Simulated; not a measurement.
# H2O3 (trioxidane): wB97M-V/STO-3G

Aim: the electronic atomisation energy of H2O3 (trioxidane) at wB97M-V/STO-3G, from 3 runs. 

The calculation is run with an electronic-structure code.

27 further runs of the same task are left out: 2 that didn't finish, 25 set aside as unsound or not needed.

## (1) Starting point

The species is H2O3 (5 atoms), meant as a singlet with charge 0. As SMILES, `OOO`. Geometry: relaxed at PBE0-D4/def2-TZVP. This is a higher conformer, about 11 kJ/mol above the lowest found by a separate search.

Bond lengths: O1–O2 1.403 Å, O2–O3 1.403 Å, O1–H4 0.968 Å, O3–H5 0.968 Å. Angles: O1–O2–O3 108.0°, O2–O1–H4 102.8°, O2–O3–H5 102.8°.

## (2) The energy at wB97M-V/STO-3G

run.yaml reads:

```yaml
crystal:
  periodic: [false, false, false]
  atoms:
    - {symbol: O, position_ang: [-0.968320, -0.699970, -0.146130]}
    - {symbol: O, position_ang: [-0.133650, -0.043580, 0.770240]}
    - {symbol: O, position_ang: [1.173090, -0.066850, 0.261080]}
    - {symbol: H, position_ang: [-1.310410, 0.028200, -0.685190]}
    - {symbol: H, position_ang: [1.239280, 0.782200, -0.199990]}
basis:
  gaussian:
    orbitals: STO-3G
hamiltonian:
  xc: {name: wB97M-V}
accuracy: high
```

The run is started by

```sh
dft run run.yaml --threads 1 --pin off --max-ram 3480MiB --events-out events.jsonl --progress --plain --runs-dir runs
```

The log of the run:

```text
Warning: RAYON_NUM_THREADS=1 ignored (pool sized by the plan → 1); use --threads N
Functional definition: wB97M-V
  name "wB97M-V"
  parameter omega = 0.3/bohr
  parameter cx = 0.15
  parameter cx01 = 1.007
  parameter cx10 = 0.259
  parameter css00 = 0.443
  parameter css04 = -1.437
  parameter css10 = -4.535
  parameter css20 = -3.390
  parameter css43 = 4.278
  parameter cos00 = 1.000
  parameter cos10 = 1.358
  parameter cos20 = 2.924
  parameter cos21 = -8.812
  parameter cos60 = -1.390
  parameter cos61 = 9.142
  parameter b = 6.0
  parameter c = 0.01
  gx(w, u) = 1 - cx + cx01*u + cx10*w
  gss(w, u) = css00 + css04*u^4 + css10*w + css20*w^2 + css43*w^4*u^3
  gos(w, u) = cos00 + cos10*w + (cos20 + cos21*u)*w^2 + (cos60 + cos61*u)*w^6
  exchange = spin_sum(e_x_unif_sr(omega)*gx(b97_w, b97_u_x)) + cx*exact_x_sr(omega) + exact_x_lr(omega)
  correlation = spin_sum(e_c_pw_mod_same_spin*gss(b97_w, b97_u_same))
      + integral(e_c_pw_mod_opposite_spin*gos(b97_w_opposite, b97_u_opposite)) + vv10(b, c)
297 factors; integrals over basis functions are off by at most 4.4e-8 eV
130 factors; integrals over basis functions are off by at most 8.4e-10 eV
mean field evaluation 1: about -6083.5520 eV, gradient 1.6e1 eV
mean field evaluation 2: about -6084.3136 eV, gradient 8.2e0 eV
mean field evaluation 4: about -6084.4962 eV, gradient 1.5e-1 eV
mean field evaluation 8: about -6084.4829 eV, gradient 8.1e-3 eV
mean field evaluation 16: about -6084.4829 eV, gradient 3.7e-7 eV
mean field -6084.48289901 eV, -223.6006223279 hartree, gradient 5.4e-8 eV, S^2 0.000000; 0 other end points of the search recorded, 0 dependent functions left out
reference -6084.48290080 eV, -223.6006223938 hartree; 13, 13 occupied and 4, 4 virtual orbitals, 297 factors
Total energy: -6084.48290080 eV, -223.6006223938 hartree
```

It took 15 s on 1 thread of Arm Neoverse V1, shared host; peak memory 0.24 GiB.

## (3) The H atom at the same level

run.yaml reads:

```yaml
crystal:
  periodic: [false, false, false]
  atoms:
    - {symbol: H, position_ang: [0.000000, 0.000000, 0.000000]}
basis:
  gaussian: {orbitals: STO-3G}
magnetization: {spin_polarized: true, initial_magnetization: 1}
hamiltonian: {xc: {name: wB97M-V}}
accuracy: high
```

Run the same way, it converges to -0.45654 Eh (log not shown).

## (4) The O atom, same level

molecule.yaml reads:

```yaml
crystal:
  periodic: [false, false, false]
  atoms:
    - symbol: O
      position_ang: [0.000000, 0.000000, 0.000000]
basis:
  gaussian:
    orbitals: STO-3G
magnetization:
  spin_polarized: true
  initial_magnetization: 2
hamiltonian:
  xc: {name: wB97M-V}
accuracy: high
```

Run the same way, it converges to -74.04146 Eh (log not shown).

## (5) Results

At wB97M-V/STO-3G:

| quantity | value |
| --- | --- |
| molecule: total energy | -223.60062 Eh |
| H atom: total energy | -0.45654 Eh |
| H atom: ⟨S²⟩ | 0.750 |
| O atom: total energy | -74.04146 Eh |
| O atom: ⟨S²⟩ | 2.000 |
| electronic atomisation energy | 15.324 eV |

**Reading.** Taking the molecule apart into free atoms costs 15.32 eV (1479 kJ/mol), before zero-point energy and without spin-orbit coupling. In a minimal basis such a difference can be off by several eV, whatever the method.
